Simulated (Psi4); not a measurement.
# U-r2SCAN/def2-SVPD run of CH2GeN (SMILES N#[C][GeH2]), part 2 of 2

Psi4 1.11. Earlier steps stand in the parts before.

## Step 3: The singlet anion

Input file run.py:

```python
import psi4

psi4.set_memory(2200000000)
psi4.set_num_threads(1)
psi4.core.set_output_file('output.dat', False)

molecule = psi4.geometry("""
-1 1
N      1.590700    -1.029300     1.293200
C      0.838400    -0.535900     0.570400
Ge    -0.315900     0.241400    -0.740100
H     -1.658900    -0.498000    -0.695900
H     -0.404300     1.748400    -0.468900
symmetry c1
no_reorient
no_com
""")

psi4.set_options(dict(puream=True, e_convergence=1e-09, d_convergence=1e-08, scf_type='pk', dft_radial_points=99, dft_spherical_points=590))

energy_value, wavefunction = psi4.gradient("r2scan/def2-SVPD", return_wfn=True)
psi4.oeprop(wavefunction, "DIPOLE", "MULLIKEN_CHARGES", "QUADRUPOLE")
print('gradient / Eh bohr^-1')
print(energy_value.np.round(6))
print(f'energy = {wavefunction.energy():.10f} Eh')
```

Launch:

```bash
$ python run.py
```

output.dat:

```text
gradient() will perform analytic gradient computation.

   => Loading Basis Set <=

    Name: DEF2-SVPD
    Role: ORBITAL
    Keyword: BASIS

         ---------------------------------------------------------
                                   SCF
                              RKS Reference
                        1 Threads,   2098 MiB Core
         ---------------------------------------------------------

  ==> Geometry <==

    Molecular point group: c1
    Full point group: C1

    Geometry (in Angstrom), charge = -1, multiplicity = 1:

       Center              X                  Y                   Z               Mass
    ------------   -----------------  -----------------  -----------------  -----------------
         N            1.590700000000    -1.029300000000     1.293200000000    14.003074004430
         C            0.838400000000    -0.535900000000     0.570400000000    12.000000000000
         GE          -0.315900000000     0.241400000000    -0.740100000000    73.921177761000
         H           -1.658900000000    -0.498000000000    -0.695900000000     1.007825032230
         H           -0.404300000000     1.748400000000    -0.468900000000     1.007825032230

  Running in c1 symmetry.

  Rotational constants: A =      1.44589  B =      0.12013  C =      0.11605 [cm^-1]
  Rotational constants: A =  43346.77307  B =   3601.50437  C =   3478.97060 [MHz]
  Nuclear repulsion =  137.584871191227109

  Charge       = -1
  Multiplicity = 1
  Electrons    = 48
  Nalpha       = 24
  Nbeta        = 24

  ==> Algorithm <==

  SCF Algorithm Type is PK.
  DIIS enabled.
  MOM disabled.
  Fractional occupation disabled.
  Guess Type is SAD.
  Energy threshold   = 1.00e-09
  Density threshold  = 1.00e-08
  Integral threshold = 1.00e-12

  ==> Primary Basis <==

  Basis Set: DEF2-SVPD
    Blend: DEF2-SVPD
    Number of shells: 38
    Number of basis functions: 94
    Number of Cartesian functions: 102
    Spherical Harmonics?: true
    Max angular momentum: 2

  ==> DFT Potential <==

   => LibXC <=

    Version 7.1.2

   => Composite Functional: R2SCAN <=

    r2SCAN Meta-GGA XC Functional  (0.1021/acs.jpclett.0c02405)

    Deriv               =              1
    GGA                 =           TRUE
    Meta                =           TRUE

    Exchange Hybrid     =          FALSE
    MP2 Hybrid          =          FALSE

   => Exchange Functionals <=

    1.0000   XC_MGGA_X_R2SCAN

   => Correlation Functionals <=

    1.0000   XC_MGGA_C_R2SCAN

   => LibXC Density Thresholds  <==

    XC_MGGA_C_R2SCAN:  1.00E-15
    XC_MGGA_X_R2SCAN:  1.00E-11

   => Molecular Quadrature <=

    Radial Scheme          =       TREUTLER
    Pruning Scheme         =           NONE
    Nuclear Scheme         =       TREUTLER

    Blocking Scheme        =         OCTREE
    BS radius alpha        =              1
    Pruning alpha          =              1
    Radial Points          =             99
    Spherical Points       =            590
    Total Points           =         281517
    Total Blocks           =           2110
    Max Points             =            256
    Max Functions          =             93
    Weights Tolerance      =       1.00E-15

  ==> Integral Setup <==

  Using in-core PK algorithm.
   Calculation information:
      Number of atoms:                   5
      Number of AO shells:              38
      Number of primitives:             72
      Number of atomic orbitals:       102
      Number of basis functions:        94

      Integral cutoff                 1.00e-12
      Number of threads:                 1

  Performing in-core PK
  Using 19940690 doubles for integral storage.
  We computed 261733 shell quartets total.
  Whereas there are 274911 unique shell quartets.

  ==> DiskJK: Disk-Based J/K Matrices <==

    J tasked:                  Yes
    K tasked:                   No
    wK tasked:                  No
    Memory [MiB]:              595
    Schwarz Cutoff:          1E-12

  Cached 50.0% of DFT collocation blocks in 0.785 [GiB].

  Minimum eigenvalue in the overlap matrix is 3.6378227073E-04.
  Reciprocal condition number of the overlap matrix is 5.7284997261E-05.
    Using symmetric orthogonalization.

  ==> Pre-Iterations <==

  SCF Guess: Superposition of Atomic Densities via on-the-fly atomic UHF (no occupation information).

   -------------------------
    Irrep   Nso     Nmo
   -------------------------
     A         94      94
   -------------------------
    Total      94      94
   -------------------------

  ==> Iterations <==

                        Total Energy        Delta E     RMS |[F,P]|

   @RKS iter SAD: -2167.15298976442728   -2.16715e+03   0.00000e+00
   @RKS iter   1: -2168.95745758124804   -1.80447e+00   2.72150e-02 DIIS/ADIIS
   @RKS iter   2: -2141.48089298200284    2.74766e+01   1.23230e-01 ADIIS
   @RKS iter   3: -2169.23777914788661   -2.77569e+01   2.93085e-02 DIIS/ADIIS
   @RKS iter   4: -2170.52276751789304   -1.28499e+00   5.77974e-03 DIIS/ADIIS
   @RKS iter   5: -2170.53668227896378   -1.39148e-02   5.69707e-03 DIIS/ADIIS
   @RKS iter   6: -2170.67031634677915   -1.33634e-01   8.06358e-04 DIIS/ADIIS
   @RKS iter   7: -2170.67395449314745   -3.63815e-03   3.44136e-04 DIIS/ADIIS
   @RKS iter   8: -2170.67471298170221   -7.58489e-04   4.86229e-05 DIIS
   @RKS iter   9: -2170.67472922376828   -1.62421e-05   7.52371e-06 DIIS
   @RKS iter  10: -2170.67472960914483   -3.85377e-07   2.11109e-06 DIIS
   @RKS iter  11: -2170.67472964125227   -3.21074e-08   3.84620e-07 DIIS
   @RKS iter  12: -2170.67472964229000   -1.03773e-09   7.08948e-08 DIIS
   @RKS iter  13: -2170.67472964233411   -4.41105e-11   2.26667e-08 DIIS
   @RKS iter  14: -2170.67472964233957   -5.45697e-12   5.07713e-09 DIIS
  Energy and wave function converged.

  ==> Post-Iterations <==

   Electrons on quadrature grid:
      Ntotal   =   47.9999998263 ; deviation = -1.737e-07

    Orbital Energies [Eh]
    ---------------------

    Doubly Occupied:

       1A   -397.889389     2A    -49.354307     3A    -43.856365
       4A    -43.855773     5A    -43.855242     6A    -13.971461
       7A     -9.881543     8A     -5.933994     9A     -4.089558
      10A     -4.087287    11A     -4.083438    12A     -0.902804
      13A     -0.901184    14A     -0.896328    15A     -0.895151
      16A     -0.894283    17A     -0.663180    18A     -0.345898
      19A     -0.200968    20A     -0.151413    21A     -0.136340
      22A     -0.128907    23A     -0.115015    24A      0.032526

    Virtual:

      25A      0.164274    26A      0.166549    27A      0.182611
      28A      0.203538    29A      0.237397    30A      0.245412
      31A      0.264228    32A      0.300293    33A      0.311560
      34A      0.312336    35A      0.331731    36A      0.372674
      37A      0.381206    38A      0.405622    39A      0.406803
      40A      0.447152    41A      0.447990    42A      0.465780
      43A      0.475243    44A      0.481459    45A      0.493444
      46A      0.544702    47A      0.560119    48A      0.566101
      49A      0.603195    50A      0.614913    51A      0.661302
      52A      0.666246    53A      0.736971    54A      0.741613
      55A      0.745686    56A      0.812997    57A      0.832593
      58A      0.841224    59A      0.875372    60A      0.897911
      61A      0.923671    62A      0.934182    63A      1.009462
      64A      1.028810    65A      1.084853    66A      1.172827
      67A      1.196374    68A      1.232776    69A      1.320301
      70A      1.382893    71A      1.434463    72A      1.459047
      73A      1.737543    74A      1.860213    75A      1.920542
      76A      1.958139    77A      1.980488    78A      2.000219
      79A      2.013271    80A      2.051176    81A      2.054930
      82A      2.153206    83A      2.289318    84A      2.659220
      85A      2.660358    86A      2.700821    87A      2.794230
      88A      2.817091    89A      2.863087    90A      2.958832
      91A      3.051116    92A      3.154248    93A      3.157467
      94A      3.744721

    Final Occupation by Irrep:
              A
    DOCC [    24 ]
    NA   [    24 ]
    NB   [    24 ]

  @RKS Final Energy: -2170.67472964233957

   => Energetics <=

    Nuclear Repulsion Energy =            137.5848711912271085
    One-Electron Energy =               -3305.0022564339542441
    Two-Electron Energy =                1088.9177491575301246
    DFT Exchange-Correlation Energy =     -92.1750935571427448
    Empirical Dispersion Energy =           0.0000000000000000
    VV10 Nonlocal Energy =                  0.0000000000000000
    Total Energy =                      -2170.6747296423395710

Computation Completed

Properties will be evaluated at   0.000000,   0.000000,   0.000000 [a0]

Properties computed using the SCF density matrix

 Multipole Moments:

 ------------------------------------------------------------------------------------
     Multipole            Electronic (a.u.)      Nuclear  (a.u.)        Total (a.u.)
 ------------------------------------------------------------------------------------

 L = 1.  Multiply by 2.5417464519 to convert [e a0] to [Debye]
 Dipole X            :         -8.4955094            7.5462433           -0.9492661
 Dipole Y            :          3.2685599           -2.7312212            0.5373388
 Dipole Z            :         23.4977224          -23.3819593            0.1157631
 Magnitude           :                                                    1.0969230

 ------------------------------------------------------------------------------------

	total time  =         19 seconds =       0.32 minutes

         ------------------------------------------------------------
                                   SCF GRAD
         ------------------------------------------------------------

  ==> Geometry <==

    Molecular point group: c1
    Full point group: C1

    Geometry (in Angstrom), charge = -1, multiplicity = 1:

       Center              X                  Y                   Z               Mass
    ------------   -----------------  -----------------  -----------------  -----------------
         N            1.590700000000    -1.029300000000     1.293200000000    14.003074004430
         C            0.838400000000    -0.535900000000     0.570400000000    12.000000000000
         GE          -0.315900000000     0.241400000000    -0.740100000000    73.921177761000
         H           -1.658900000000    -0.498000000000    -0.695900000000     1.007825032230
         H           -0.404300000000     1.748400000000    -0.468900000000     1.007825032230

  Nuclear repulsion =  137.584871191227109

  ==> Basis Set <==

  Basis Set: DEF2-SVPD
    Blend: DEF2-SVPD
    Number of shells: 38
    Number of basis functions: 94
    Number of Cartesian functions: 102
    Spherical Harmonics?: true
    Max angular momentum: 2

  ==> DirectJKGrad: Integral-Direct SCF Gradients <==

    Gradient:                    1
    J tasked:                  Yes
    K tasked:                   No
    wK tasked:                  No
    Integrals threads:           1
    Schwarz Cutoff:          1E-12

  ==> DFT Potential <==

   => LibXC <=

    Version 7.1.2

   => Composite Functional: R2SCAN <=

    r2SCAN Meta-GGA XC Functional  (0.1021/acs.jpclett.0c02405)

    Deriv               =              1
    GGA                 =           TRUE
    Meta                =           TRUE

    Exchange Hybrid     =          FALSE
    MP2 Hybrid          =          FALSE

   => Exchange Functionals <=

    1.0000   XC_MGGA_X_R2SCAN

   => Correlation Functionals <=

    1.0000   XC_MGGA_C_R2SCAN

   => LibXC Density Thresholds  <==

    XC_MGGA_C_R2SCAN:  1.00E-15
    XC_MGGA_X_R2SCAN:  1.00E-11

   => Molecular Quadrature <=

    Radial Scheme          =       TREUTLER
    Pruning Scheme         =           NONE
    Nuclear Scheme         =       TREUTLER

    Blocking Scheme        =         OCTREE
    BS radius alpha        =              1
    Pruning alpha          =              1
    Radial Points          =             99
    Spherical Points       =            590
    Total Points           =         281517
    Total Blocks           =           2110
    Max Points             =            256
    Max Functions          =             93
    Weights Tolerance      =       1.00E-15

  -Total Gradient:
     Atom            X                  Y                   Z
    ------   -----------------  -----------------  -----------------
       1       -0.035806751988     0.022808591759    -0.027735808365
       2        0.040068275785    -0.023539969470     0.011392047318
       3       -0.021369617483     0.007157209178     0.047218643496
       4        0.009190971455    -0.002111853698    -0.015365341532
       5        0.007946922584    -0.004322283365    -0.015592471229

	total time  =          4 seconds =       0.07 minutes

Properties will be evaluated at   0.000000,   0.000000,   0.000000 [a0]
OEProp: No title given, name of density matrix used for the following properties is 'SCF density'

 Multipole Moments:

 ------------------------------------------------------------------------------------
     Multipole            Electronic (a.u.)      Nuclear  (a.u.)        Total (a.u.)
 ------------------------------------------------------------------------------------

 L = 1.  Multiply by 2.5417464519 to convert [e a0] to [Debye]
 Dipole X            :         -8.4955094            7.5462433           -0.9492661
 Dipole Y            :          3.2685599           -2.7312212            0.5373388
 Dipole Z            :         23.4977224          -23.3819593            0.1157631
 Magnitude           :                                                    1.0969230

 L = 2.  Multiply by 1.3450342976 to convert [e a0^2] to [Debye ang]
 Quadrupole XX       :       -131.2662248          100.1274812          -31.1387435
 Quadrupole XY       :         62.2240178          -58.8438426            3.3801752
 Quadrupole XZ       :        -96.8797387           93.1852244           -3.6945143
 Quadrupole YY       :        -79.0714330           51.0984222          -27.9730108
 Quadrupole YZ       :         64.7570366          -61.9297295            2.8273071
 Quadrupole ZZ       :       -147.2430652          113.8840463          -33.3590188
 Traceless XX        :        -12.0726505           11.7574980           -0.3151525
 Traceless YY        :         40.1221413          -37.2715610            2.8505803
 Traceless ZZ        :        -28.0494908           25.5140631           -2.5354278

 ------------------------------------------------------------------------------------
  Mulliken Charges: (a.u.)
   Center  Symbol    Alpha    Beta     Spin     Total
       1     N     3.60980  3.60980  0.00000 -0.21960
       2     C     3.04256  3.04256  0.00000 -0.08512
       3    GE    16.37810 16.37810  0.00000 -0.75620
       4     H     0.48477  0.48477  0.00000  0.03046
       5     H     0.48477  0.48477  0.00000  0.03046

   Total alpha = 24.00000, Total beta = 24.00000, Total charge = -1.00000
```

Standard output:

```text
gradient / Eh bohr^-1
[[-0.035807  0.022809 -0.027736]
 [ 0.040068 -0.02354   0.011392]
 [-0.02137   0.007157  0.047219]
 [ 0.009191 -0.002112 -0.015365]
 [ 0.007947 -0.004322 -0.015592]]
energy = -2170.6747296423 Eh
```

Wall time 24 s (1 thread of Intel Xeon 6975P-C (Granite Rapids), shared host); peak memory 1.2 GiB.

## Step 4: Summary of results

The summary covers parts 1 to 2.

Level: U-r2SCAN/def2-SVPD.

| quantity | value |
| --- | --- |
| doublet CH2GeN: total energy | -2170.60840 Eh |
| doublet CH2GeN: dipole moment | 3.82 D |
| doublet CH2GeN: HOMO energy (highest over α and β) | -6.48 eV |
| doublet CH2GeN: LUMO energy (lowest over α and β) | -4.34 eV |
| doublet CH2GeN: ⟨S²⟩ | 0.755 |
| doublet CH2GeN: largest force on an atom | 1.555 eV/Å |
| singlet anion: total energy | -2170.67473 Eh |
| singlet anion: HOMO energy | 0.89 eV |
| singlet anion: LUMO energy | 4.47 eV |
| singlet anion: HOMO–LUMO gap (to an unbound level, set by the basis) | 3.59 eV |
| singlet anion: largest force on an atom | 2.690 eV/Å |
| vertical electron affinity (to the singlet anion) | 1.805 eV |

In words: At fixed nuclei the extra electron is bound by 1.80 eV (42 kcal/mol). The largest force (doublet CH2GeN) is 1.55 eV/Å: the shape isn't a stationary point for this species at this level. Mulliken charges (doublet CH2GeN) run from -0.10 on N1 to +0.07 on Ge3; in a basis this large or diffuse they mean little. Mulliken charges (singlet anion) run from -0.76 on Ge3 to +0.03 on H4; in a basis this large or diffuse they mean little. The HOMO (singlet anion) lies at positive energy, 0.89 eV, as semi-local functionals often give for anions; only total energies tell whether the electron is bound.
